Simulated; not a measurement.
# TlBi (h-MgO (five-fold) type): maximally localised Wannier functions, part 2 of 2

Where do the localised orbitals of TlBi (h-MgO (five-fold) type) sit, how far are they spread, and how do the settings change that? The runs, in order: PBE, cation s and anion p, disentangled, 6×6×4; r2SCAN, anion s p, 6×6×4; r2SCAN, cation s and anion p, disentangled, 6×6×4 (level, trial orbitals, Wannier mesh).

Plane waves, PAW; no spin-orbit coupling unless a run is so named. Earlier steps stand in the parts before.

## (3) r2SCAN, anion s p, 6×6×4

Input file input.yaml:

```yaml
crystal:
  lattice:
    - [5.3640179671, 0.0, 0.0]
    - [-2.6820089836, 4.6453758259, 0.0]
    - [0.0, 0.0, 6.3087127154]
  atoms:
    - { symbol: Tl, position: [0.3333333333, 0.6666666667, 0.25] }
    - { symbol: Tl, position: [0.6666666667, 0.3333333333, 0.75] }
    - { symbol: Bi, position: [0.6666666667, 0.3333333333, 0.25] }
    - { symbol: Bi, position: [0.3333333333, 0.6666666667, 0.75] }
kpoints:
  mp_grid: { grid: [6, 6, 4] }
  band_path:
    path:
      - [[0.0, 0.0, 0.0], [0.5, 3.764482770527e-18, 0.0], [0.3333333333333, 0.3333333333333, 0.0], [0.0, 0.0, 0.0], [0.0, 0.0, 0.5], [0.5, 3.764482770527e-18, 0.5], [0.3333333333333, 0.3333333333333, 0.5], [0.0, 0.0, 0.5]]
      - [[0.5, 3.764482770527e-18, 0.5], [0.5, 3.764482770527e-18, 0.0]]
      - [[0.3333333333333, 0.3333333333333, 0.5], [0.3333333333333, 0.3333333333333, 0.0]]
    npoints: 10
hamiltonian:
  xc: r2scan
scf:
  occupations: { method: fermi_dirac, width: 0.02 }
  n_extra_bands: 6
output:
  forces: false
  stress: false
  eigenvalues: true
  wannier:
    kmesh: [6, 6, 4]
    projections: [{ species: Bi, l: s, shell: 6 }, { species: Bi, l: p, shell: 6 }]
    minimise: true
    write_hr: true
    conv_tol: 1.0e-08
    max_iter: 3000
```

On the command line:

```sh
> dft run input.yaml --threads 4 --pin off --max-ram 3686MiB --backend cpu --events-out ev --progress --plain --runs-dir out
```

Output:

```text
Warning: RAYON_NUM_THREADS=4 ignored (pool sized by the plan → 4); use --threads N
scf.n_extra_bands = 6 over 28 filled bands (N_el = 56.0): the run solves 34 bands
Engine: dft, x86_64-unknown-linux-gnu
Pseudopotentials: kind: paw
Pseudopotential: Tl, paw, valence charge 13, recommended cutoff 500 eV (meta_gga), Tl.paw
Pseudopotential: Bi, paw, valence charge 15, recommended cutoff 500 eV (meta_gga), Bi.paw
Functional definition: r2SCAN
  parameter k0 = 0.174
  parameter k1 = 0.065
  parameter a1 = 4.9479
  exchange = r2scan_x(k0 = k0, k1 = k1, a1 = a1)
  correlation = r2scan_c
Crystal: 4 atoms, lattice volume = 157.200 Å³
Basis set: ecut = 500 eV, 3995 PW (Γ), exchange–correlation on 160×160×192 points (64 copies of the dense FFT grid, shifted against one another)
Bands: 34, of which v1, the nominal top of the filled ones, is band 28 counted from 1 (27 counted from 0)
Symmetry: 24 space group operations
Space group: P63/mmc (ITA 194), of the structure as read, at distance tolerance 5.4e-5 Å
k-points: 21 of 144
Non-local potential: Tl, projectors of the file, l = 0: 2, l = 1: 2, l = 2: 2, l = 3: 1
Non-local potential: Bi, projectors of the file, l = 0: 2, l = 1: 2, l = 2: 2, l = 3: 2
PAW form: soft (Blöchl's): semilocal exchange-correlation on the pseudo side does not see the compensation charge
PAW frozen core: Tl, regenerated for the run's functional (the file was generated under x = pbe(κ = 0.804, μ = 0.2195149727645171), c = pbe(β = 0.06672455060314922))
PAW frozen core: Bi, regenerated for the run's functional (the file was generated under x = pbe(κ = 0.804, μ = 0.2195149727645171), c = pbe(β = 0.06672455060314922))
PAW one-centre angular grid: Tl, 590 points (default); XC on 160 Gauss nodes
PAW one-centre angular grid: Bi, 590 points (default); XC on 160 Gauss nodes
Initial density: superposition of atomic densities (neutral atoms: chi_scale 0, normalization atom), corrected by the library's trained network
Initial wavefunctions: pseudopotential atomic-orbital guess
Functional: x = r2scan, c = r2scan; τ floored in thin density (d = 2e-4 eV/Å³)
SCF iter   1: F=—  HF=-47738.192951 eV  |F-HF|=—  |Δ(HF+E_count)|=         —  Δρ=6.24e-3  dr2=4.01e-2  dr2_τ=2.07e-2  ethr=1.77e-3  ⟨swp⟩=7.3  Hψ=3037  notcnv=0
preconditioner: auto → LDOS  [insulator: Δε(μ)=0.092 eV  Ē_g=17.106 eV  σ=0.020 eV  W_gap=0.51  n_scr=22 (ndim 8)  ℏωp=22.2 eV  f_vac=0.138  D(μ)=5.17/eV (n_scr^D=40)  ε∞_Penn≈2.7  β→1.0]
SCF iter   2: F=—  HF=-47738.207625 eV  |F-HF|=—  |Δ(HF+E_count)|=   1.47e-2  Δρ=3.51e-3  dr2=1.92e-2  dr2_τ=2.72e-3  ethr=7.15e-5  ⟨swp⟩=3.0  Hψ=1443  notcnv=0  defer=27
SCF iter   3: F=—  HF=-47738.201249 eV  |F-HF|=—  |Δ(HF+E_count)|=   6.38e-3  Δρ=6.60e-4  dr2=1.26e-3  dr2_τ=2.41e-5  ethr=3.42e-5  ⟨swp⟩=2.8  Hψ=1197  notcnv=0  defer=27
SCF iter   4: F=—  HF=-47738.201542 eV  |F-HF|=—  |Δ(HF+E_count)|=   2.93e-4  Δρ=1.93e-4  dr2=1.16e-4  dr2_τ=2.11e-6  ethr=2.26e-6  ⟨swp⟩=2.0  Hψ=1009  notcnv=0  defer=27
SCF iter   5: F=—  HF=-47738.201536 eV  |F-HF|=—  |Δ(HF+E_count)|=   6.18e-6  Δρ=5.38e-5  dr2=4.53e-6  dr2_τ=1.02e-7  ethr=2.07e-7  ⟨swp⟩=2.9  Hψ=1260  notcnv=0  defer=27
SCF iter   6: F=—  HF=-47738.201631 eV  |F-HF|=—  |Δ(HF+E_count)|=   9.49e-5  Δρ=1.51e-5  dr2=4.06e-7  dr2_τ=9.22e-9  ethr=8.08e-9  ⟨swp⟩=2.0  Hψ=1068  notcnv=0  defer=27
SCF iter   7: F=-47738.201631 eV  HF=-47738.201631 eV  |F-HF|=1.25e-8  |Δ(HF+E_count)|=   1.84e-7  Δρ=6.35e-6  dr2=6.46e-8  dr2_τ=6.85e-10  ethr=1.79e-10  ⟨swp⟩=8.5  Hψ=2768  notcnv=0
SCF 1 converged in 7 iterations: F = -47738.201631 eV  dr2 = 6.46e-8
NSCF: frozen V_eff on 93 k-points
NSCF: frozen V_eff on 25 k-points
WARN: eigensolver did not converge in 9 slots of this pass, the one above among them; of largest residual over every band (k=13): 1 band(s) unlocked (lowest unlocked band 33, counted from 0; max residual 6.82e-5 eV among the unlocked bands, 6.82e-5 eV over every band); of lowest unlocked band (k=0): band 32
the Wannier pass solved 25 of the 144 points of its mesh, and has the states at the others by symmetry: states obtained by the crystal's operations at points that were solved too leave a residual of 2.72e-13 eV (read by the count's bands and the next), within 5.56e-6 eV
NSCF: frozen V_eff on 25 k-points
the Wannier pass solved 25 of the 144 points of its mesh, and has the states at the others by symmetry: states obtained by the crystal's operations at points that were solved too leave a residual of 2.92e-13 eV (read by the count's bands and the next), within 5.56e-6 eV
SCF converged after 7 iterations
Free energy (F): -47738.201631 eV
Harris-Foulkes:  -47738.201631 eV  (|F-HF|=1.25e-8)
Internal energy: -47738.195567 eV  (E = F + TS)
E sigma→0 (E₀):  -47738.198599 eV
Entropy (-TS):   -0.006064 eV (-1.516 meV/atom)
Fermi energy:    6.998233 eV
--- Per-component energies (eV) ---
  E_band       = -387.834812
  E_kinetic    = 1273.121101
  E_local      = -5945.073671  (includes V_loc(G=0)·N_el)
  E_nonlocal   = 1755.700756
  E_hartree    = 2131.151012
  E_xc         = -714.499932
  E_vxc        = -621.538728  (∫ρ·V_xc dr)
  E_paw        = -41766.097837  (= ΣΔE_a)
  E_vpaw       = -1158.467545  (= ΣTr[D̂ρ^β])
  E_aug_tail   = -0.000532  (compensation charges beyond the density's cutoff)
  E_vtau       = 46.106155  (kinetic-family band-sum trace: ∫τ·v_τ [+ j·A + Jᵃ·Aᵃ] dr)
  E_ewald      = -4476.327082
  E_core_change = 3.830616  (= ΣΔE_core)
  E_smearing   = -0.006064  (= −TS)
  E_closure    = -0.000000  (closes the sum)
  Σ components = -47738.201631   (vs F -47738.201631, Δ=0.00e0)
--- Band table (eV; the first three rows and the last of 21) ---
  k-point 0: bands = ["-16.2820", "-16.2762", "-16.2429", "-16.2429", "-16.2282", "-16.2282", "-16.2170", "-16.2170", "-16.2161", "-16.2161", "-5.4614", "-5.1031", "-4.8088", "-4.8088", "-4.8072", "-4.8072", "-4.7746", "-4.7746", "-4.7527", "-4.7109", "-4.7109", "-2.6352", "1.8921", "3.2523", "3.7299", "5.2333", "5.2333", "6.8111", "7.1396", "7.1396", "9.5863", "9.5863", "11.4867", "11.9400"]
  k-point 1: bands = ["-16.2787", "-16.2746", "-16.2412", "-16.2412", "-16.2312", "-16.2312", "-16.2158", "-16.2158", "-16.2157", "-16.2157", "-5.3621", "-4.8877", "-4.8224", "-4.8224", "-4.8175", "-4.8174", "-4.8174", "-4.7533", "-4.7533", "-4.7145", "-4.7145", "-3.1549", "1.5988", "2.8509", "4.7965", "5.4775", "5.4775", "6.8349", "6.8349", "8.3408", "9.6619", "9.6619", "11.1937", "11.2198"]
  k-point 2: bands = ["-16.2742", "-16.2742", "-16.2367", "-16.2367", "-16.2367", "-16.2367", "-16.2151", "-16.2151", "-16.2151", "-16.2151", "-5.1163", "-5.1163", "-4.8286", "-4.8286", "-4.8286", "-4.8286", "-4.7283", "-4.7283", "-4.7283", "-4.7283", "-4.1169", "-4.1169", "1.8987", "1.8987", "6.1173", "6.1173", "6.1173", "6.1173", "7.6024", "7.6024", "10.2162", "10.2162", "10.2162", "10.2162"]
  k-point 20: bands = ["-16.2728", "-16.2728", "-16.2360", "-16.2360", "-16.2350", "-16.2350", "-16.2181", "-16.2181", "-16.2177", "-16.2177", "-5.0885", "-5.0885", "-4.8935", "-4.8935", "-4.7737", "-4.7737", "-4.7571", "-4.7571", "-4.7383", "-4.7383", "-3.4707", "-3.4707", "0.0617", "0.0617", "4.5401", "4.5401", "7.9552", "7.9552", "9.4415", "9.4415", "9.8026", "9.8026", "10.5003", "10.5003"]
Wannier search: line search 1 of at most 3000: gauge-dependent spread (as the search counts it) 6.8670234 Å², largest recent change 7.2e-1 Å² and fall left 9.4e-3 Å² against conv_tol 1.0e-8 Å², 0 stops escaped
```

It took 12 s on 4 threads of Intel Xeon Platinum 8375C at 2.90GHz (Ice Lake), shared host; peak memory 0.99 GiB.

The eigensolver's warning concerns residuals under 0.0001 eV, too small to move the results.

wannier.win names the bands that the functions span: combinations of 11-30 (counted from 1; 28 are filled by count, though the bands overlap). Combinations are drawn from entangled bands, so such a model needn't follow any one band.

The head of wannier.spreads.toml:

```toml
omega_i_ang2 = 29.49541891587603
omega_d_ang2 = 0.10492337730355139
omega_od_ang2 = 3.26045442102475
omega_total_ang2 = 32.860796714204334
least_projectability = 0.808097882525316
b_vectors_match_mmn = true
n_iter = 30
converged = true
rejected_fitted_steps = 0
```

The functions (centres in Å, on-site energies from the highest level of the last filled band):

```csv
n,x,y,z,spread (Å²),on-site (eV),nearest atoms,distance (Å)
1,3.393,1.959,1.699,3.851,-5.719,Bi3,0.83
2,0.711,2.686,4.610,3.851,-5.719,Bi4,0.83
3,2.682,1.548,1.178,4.876,-3.981,Bi3,0.40
4,1.971,1.959,1.699,3.851,-5.719,Bi3,0.83
5,2.682,0.727,1.699,3.851,-5.719,Bi3,0.83
6,0.000,3.097,5.130,4.876,-3.981,Bi4,0.40
7,-0.711,2.686,4.610,3.851,-5.719,Bi4,0.83
8,0.000,3.918,4.610,3.851,-5.719,Bi4,0.83
```

The largest hoppings ⟨m, 0|H|n, R⟩, one of each Hermitian pair (signs follow the phases of the functions):

```csv
m,n,R,distance (Å),t (eV)
2,7,0 0 0,1.42,2.520
2,8,0 0 0,1.42,-2.520
7,8,0 0 0,1.42,2.520
1,5,0 0 0,1.42,2.520
1,4,0 0 0,1.42,2.520
4,5,0 0 0,1.42,-2.520
1,3,0 0 0,0.97,1.252
3,5,0 0 0,0.97,-1.252
3,4,0 0 0,0.97,-1.252
2,6,0 0 0,0.97,-1.252
6,7,0 0 0,0.97,1.252
6,8,0 0 0,0.97,-1.252
3,7,1 0 -1,3.67,-0.724
2,3,0 0 1,3.67,0.724
```

Interpolated bands at the corners of the path, eV from the highest level of the last filled band:

```csv
point,e1,e2,e3,e4,e5,e6,e7,e8
Γ,-13.05,-10.64,-4.70,-2.72,-2.72,-1.14,-0.82,-0.82
M,-11.61,-11.04,-4.92,-4.63,-3.71,-3.62,-2.63,-1.45
K,-11.34,-11.34,-4.74,-4.74,-4.37,-3.19,-3.19,-2.07
Γ,-13.05,-10.64,-4.70,-2.72,-2.72,-1.14,-0.82,-0.82
A,-11.95,-11.95,-4.04,-4.04,-1.84,-1.84,-1.84,-1.84
L,-11.50,-11.50,-6.48,-6.48,-2.69,-2.69,-1.04,-1.04
H,-11.45,-11.45,-7.14,-7.14,-3.42,-3.42,0.00,0.00
A,-11.95,-11.95,-4.04,-4.04,-1.84,-1.84,-1.84,-1.84
L,-11.50,-11.50,-6.48,-6.48,-2.69,-2.69,-1.04,-1.04
M,-11.61,-11.04,-4.92,-4.63,-3.71,-3.62,-2.63,-1.45
H,-11.45,-11.45,-7.14,-7.14,-3.42,-3.42,0.00,0.00
K,-11.34,-11.34,-4.74,-4.74,-4.37,-3.19,-3.19,-2.07
```

Along the path each interpolated band stays within 0.29, 0.12, 2.01, 2.01, 0.65, 0.67, 0.18, 0.32 eV of the nearest computed level, from the lowest band up.

Misses of an eV or more mean that the model does not follow those bands.

## (4) r2SCAN, cation s and anion p, disentangled, 6×6×4

Changes to input.yaml since step 3:

```diff
@@ -22,3 +22,3 @@
   occupations: { method: fermi_dirac, width: 0.02 }
-  n_extra_bands: 6
+  n_extra_bands: 8
 output:
@@ -29,3 +29,3 @@
     kmesh: [6, 6, 4]
-    projections: [{ species: Bi, l: s, shell: 6 }, { species: Bi, l: p, shell: 6 }]
+    projections: [{ species: Tl, l: s, shell: 6 }, { species: Bi, l: p, shell: 6 }]
     minimise: true
@@ -34 +34,6 @@
     max_iter: 3000
+    disentanglement: { window: [-2.04, 19.96], frozen_window: [0.96, 8.76] }
+  write_density: true
+  write_potential: true
+  elf: true
+  volumetric_format: npy
```

On the command line:

```sh
> dft run input.yaml --threads 4 --pin off --max-ram 3686MiB --backend cpu --events-out ev --progress --plain --runs-dir out
```

Output:

```text
Warning: RAYON_NUM_THREADS=4 ignored (pool sized by the plan → 4); use --threads N
scf.n_extra_bands = 8 over 28 filled bands (N_el = 56.0): the run solves 36 bands
[... 10 set-up lines as earlier in the session ...]
Crystal: 4 atoms, lattice volume = 157.200 Å³
Basis set: ecut = 500 eV, 3995 PW (Γ), exchange–correlation on 160×160×192 points (64 copies of the dense FFT grid, shifted against one another)
Bands: 36, of which v1, the nominal top of the filled ones, is band 28 counted from 1 (27 counted from 0)
[... 2 set-up lines as earlier in the session ...]
k-points: 21 of 144
[... 10 set-up lines as earlier in the session ...]
SCF iter   1: F=—  HF=-47738.193016 eV  |F-HF|=—  |Δ(HF+E_count)|=         —  Δρ=6.24e-3  dr2=4.01e-2  dr2_τ=2.07e-2  ethr=1.77e-3  ⟨swp⟩=6.9  Hψ=3270  notcnv=0
preconditioner: auto → LDOS  [insulator: Δε(μ)=0.092 eV  Ē_g=17.846 eV  σ=0.020 eV  W_gap=0.51  n_scr=22 (ndim 8)  ℏωp=22.2 eV  f_vac=0.138  D(μ)=5.17/eV (n_scr^D=40)  ε∞_Penn≈2.5  β→1.0]
SCF iter   2: F=—  HF=-47738.207638 eV  |F-HF|=—  |Δ(HF+E_count)|=   1.46e-2  Δρ=3.51e-3  dr2=1.91e-2  dr2_τ=2.71e-3  ethr=7.16e-5  ⟨swp⟩=3.0  Hψ=1520  notcnv=0  defer=47
SCF iter   3: F=—  HF=-47738.201273 eV  |F-HF|=—  |Δ(HF+E_count)|=   6.36e-3  Δρ=6.58e-4  dr2=1.25e-3  dr2_τ=2.43e-5  ethr=3.42e-5  ⟨swp⟩=2.8  Hψ=1246  notcnv=0  defer=47
SCF iter   4: F=—  HF=-47738.201571 eV  |F-HF|=—  |Δ(HF+E_count)|=   2.97e-4  Δρ=1.93e-4  dr2=1.18e-4  dr2_τ=2.00e-6  ethr=2.23e-6  ⟨swp⟩=2.0  Hψ=1030  notcnv=0  defer=47
SCF iter   5: F=—  HF=-47738.201563 eV  |F-HF|=—  |Δ(HF+E_count)|=   7.55e-6  Δρ=5.32e-5  dr2=4.31e-6  dr2_τ=1.10e-7  ethr=2.10e-7  ⟨swp⟩=3.0  Hψ=1352  notcnv=0  defer=47
SCF iter   6: F=—  HF=-47738.201631 eV  |F-HF|=—  |Δ(HF+E_count)|=   6.80e-5  Δρ=1.49e-5  dr2=4.19e-7  dr2_τ=9.03e-9  ethr=7.69e-9  ⟨swp⟩=2.0  Hψ=1090  notcnv=0  defer=47
SCF iter   7: F=-47738.201631 eV  HF=-47738.201631 eV  |F-HF|=1.54e-8  |Δ(HF+E_count)|=   1.78e-7  Δρ=6.40e-6  dr2=6.42e-8  dr2_τ=6.49e-10  ethr=1.79e-10  ⟨swp⟩=9.2  Hψ=3218  notcnv=0
SCF 1 converged in 7 iterations: F = -47738.201631 eV  dr2 = 6.42e-8
NSCF: frozen V_eff on 93 k-points
NSCF: frozen V_eff on 25 k-points
WARN: eigensolver did not converge in 7 slots of this pass, the one above among them; of largest residual over every band (k=12): 1 band(s) unlocked (lowest unlocked band 35, counted from 0; max residual 1.92e-5 eV among the unlocked bands, 1.92e-5 eV over every band); of lowest unlocked band (k=6): band 34
the Wannier pass solved 25 of the 144 points of its mesh, and has the states at the others by symmetry: states obtained by the crystal's operations at points that were solved too leave a residual of 5.66e-13 eV (read by the count's bands and the next), within 5.56e-6 eV
NSCF: frozen V_eff on 25 k-points
the Wannier pass solved 25 of the 144 points of its mesh, and has the states at the others by symmetry: states obtained by the crystal's operations at points that were solved too leave a residual of 2.87e-13 eV (read by the count's bands and the next), within 5.56e-6 eV
NSCF: frozen V_eff on 25 k-points
the Wannier pass solved 25 of the 144 points of its mesh, and has the states at the others by symmetry: states obtained by the crystal's operations at points that were solved too leave a residual of 2.68e-13 eV (read by the count's bands and the next), within 5.56e-6 eV
SCF converged after 7 iterations
Free energy (F): -47738.201631 eV
Harris-Foulkes:  -47738.201631 eV  (|F-HF|=1.54e-8)
Internal energy: -47738.195567 eV  (E = F + TS)
E sigma→0 (E₀):  -47738.198599 eV
Entropy (-TS):   -0.006064 eV (-1.516 meV/atom)
Fermi energy:    6.998231 eV
--- Per-component energies (eV) ---
  E_band       = -387.834922
  E_kinetic    = 1273.121162
  E_local      = -5945.073701  (includes V_loc(G=0)·N_el)
  E_nonlocal   = 1755.700692
  E_hartree    = 2131.151052
  E_xc         = -714.499947
  E_vxc        = -621.538749  (∫ρ·V_xc dr)
  E_paw        = -41766.097828  (= ΣΔE_a)
  E_vpaw       = -1158.467526  (= ΣTr[D̂ρ^β])
  E_aug_tail   = -0.000532  (compensation charges beyond the density's cutoff)
  E_vtau       = 46.106157  (kinetic-family band-sum trace: ∫τ·v_τ [+ j·A + Jᵃ·Aᵃ] dr)
  E_ewald      = -4476.327082
  E_core_change = 3.830616  (= ΣΔE_core)
  E_smearing   = -0.006064  (= −TS)
  E_closure    = -0.000000  (closes the sum)
  Σ components = -47738.201631   (vs F -47738.201631, Δ=0.00e0)
--- Band table (eV; the first three rows and the last of 21) ---
  k-point 0: bands = ["-16.2820", "-16.2762", "-16.2429", "-16.2429", "-16.2282", "-16.2282", "-16.2170", "-16.2170", "-16.2161", "-16.2161", "-5.4614", "-5.1031", "-4.8088", "-4.8088", "-4.8072", "-4.8072", "-4.7746", "-4.7746", "-4.7527", "-4.7109", "-4.7109", "-2.6352", "1.8921", "3.2523", "3.7299", "5.2333", "5.2333", "6.8111", "7.1396", "7.1396", "9.5863", "9.5863", "11.4867", "11.9400", "11.9400", "13.7224"]
  k-point 1: bands = ["-16.2787", "-16.2746", "-16.2412", "-16.2412", "-16.2312", "-16.2312", "-16.2158", "-16.2158", "-16.2157", "-16.2157", "-5.3621", "-4.8877", "-4.8224", "-4.8224", "-4.8175", "-4.8174", "-4.8174", "-4.7533", "-4.7533", "-4.7145", "-4.7145", "-3.1549", "1.5988", "2.8509", "4.7965", "5.4775", "5.4775", "6.8348", "6.8348", "8.3408", "9.6619", "9.6619", "11.1937", "11.2198", "11.2198", "11.9852"]
  k-point 2: bands = ["-16.2742", "-16.2742", "-16.2367", "-16.2367", "-16.2367", "-16.2367", "-16.2151", "-16.2151", "-16.2151", "-16.2151", "-5.1163", "-5.1163", "-4.8286", "-4.8286", "-4.8286", "-4.8286", "-4.7283", "-4.7283", "-4.7283", "-4.7283", "-4.1169", "-4.1169", "1.8987", "1.8987", "6.1173", "6.1173", "6.1173", "6.1173", "7.6024", "7.6024", "10.2162", "10.2162", "10.2162", "10.2162", "11.6956", "11.6956"]
  k-point 20: bands = ["-16.2728", "-16.2728", "-16.2360", "-16.2360", "-16.2350", "-16.2350", "-16.2181", "-16.2181", "-16.2177", "-16.2177", "-5.0885", "-5.0885", "-4.8935", "-4.8935", "-4.7737", "-4.7737", "-4.7571", "-4.7571", "-4.7383", "-4.7383", "-3.4707", "-3.4707", "0.0617", "0.0617", "4.5401", "4.5401", "7.9552", "7.9552", "9.4415", "9.4415", "9.8026", "9.8026", "10.5003", "10.5003", "12.5795", "12.5795"]
Wannier search: line search 1 of at most 3000: gauge-dependent spread (as the search counts it) 4.3406348 Å², largest recent change 1.3e-1 Å² and fall left 4.2e-4 Å² against conv_tol 1.0e-8 Å², 0 stops escaped
WARN: <dir> 88 periodic images of 80 elements of H(R) lie 4.88e-4 to 1.95e-3 Å beyond their element's nearest image, near the 9.77e-4 Å window within which an element is shared among its images; whether they share it moves the interpolated H(k) by 1.9e-3 eV (Frobenius norm, root mean square over the Brillouin zone); at the model's own mesh points H(k) does not change
```

Run time: 22 s. Hardware: 4 threads of Intel Xeon Platinum 8375C at 2.90GHz (Ice Lake), shared host; peak memory 1.2 GiB.

The eigensolver's warning concerns residuals under 0.0001 eV, too small to move the results.

The windows are typed on the program's own energy scale, on which the last band filled by count tops at 7.96 eV (the bands overlap, so it is not filled everywhere).

The head of wannier.spreads.toml:

```toml
omega_i_ang2 = 35.51167008123758
omega_d_ang2 = 0.5928043601453757
omega_od_ang2 = 3.746892864929545
omega_total_ang2 = 39.851367306312504
least_projectability = 0.4836938171138017
b_vectors_match_mmn = true
n_iter = 39
converged = true
rejected_fitted_steps = 2
dis_converged = true
dis_n_iter = 55
dis_n_moved = 0
dis_level_miss = 0.007239157029479886
```

The functions (centres in Å, on-site energies from the highest level of the last filled band):

```csv
n,x,y,z,spread (Å²),on-site (eV),nearest atoms,distance (Å)
1,0.001,3.097,1.577,4.438,-4.748,Tl1,0.00
2,2.683,1.548,4.732,4.438,-4.748,Tl2,0.00
3,2.682,1.548,1.577,5.329,-2.283,Bi3,0.00
4,2.548,1.678,1.577,5.077,-2.335,Bi3,0.19
5,2.810,1.419,1.577,5.081,-2.334,Bi3,0.18
6,0.000,3.097,4.732,5.329,-2.283,Bi4,0.00
7,-0.134,2.967,4.732,5.077,-2.335,Bi4,0.19
8,0.128,3.227,4.732,5.081,-2.334,Bi4,0.18
```

Along the path each interpolated band stays within 0.03, 0.04, 0.03, 0.10, 0.17, 0.17, 0.28, 0.43 eV of the nearest computed level, from the lowest band up; bands outside the frozen window needn't match, and between the mesh's points a coarse mesh lets the others stray too.

## (5) All runs side by side

```csv
run,functions,total spread (Å²),invariant part (Å²),mean spread (Å²),largest miss of a band (eV),time
"PBE, cation s and anion p, disentangled, 6×6×4",8,40.514,35.871,5.064,0.42,20 s
"r2SCAN, anion s p, 6×6×4",8,32.861,29.495,4.108,2.01,12 s
"r2SCAN, cation s and anion p, disentangled, 6×6×4",8,39.851,35.512,4.981,0.43,22 s
```

## (6) What came out

What follows sums up all 2 parts.

| quantity | value |
| --- | --- |
| total spread, PBE, cation s and anion p, disentangled, 6×6×4 | 40.51 Å² over 8 functions |
| total spread, r2SCAN, anion s p, 6×6×4 | 32.86 Å² over 8 functions |
| total spread, r2SCAN, cation s and anion p, disentangled, 6×6×4 | 39.85 Å² over 8 functions |
| centres of the first set | 0.00 to 0.19 Å from the nearest atom |

**Reading.** On one set and mesh the functional gives 40.51 (PBE), 39.85 (r2SCAN) Å². The disentangled models miss some band by up to 0.4 eV, which may lie outside their frozen windows.
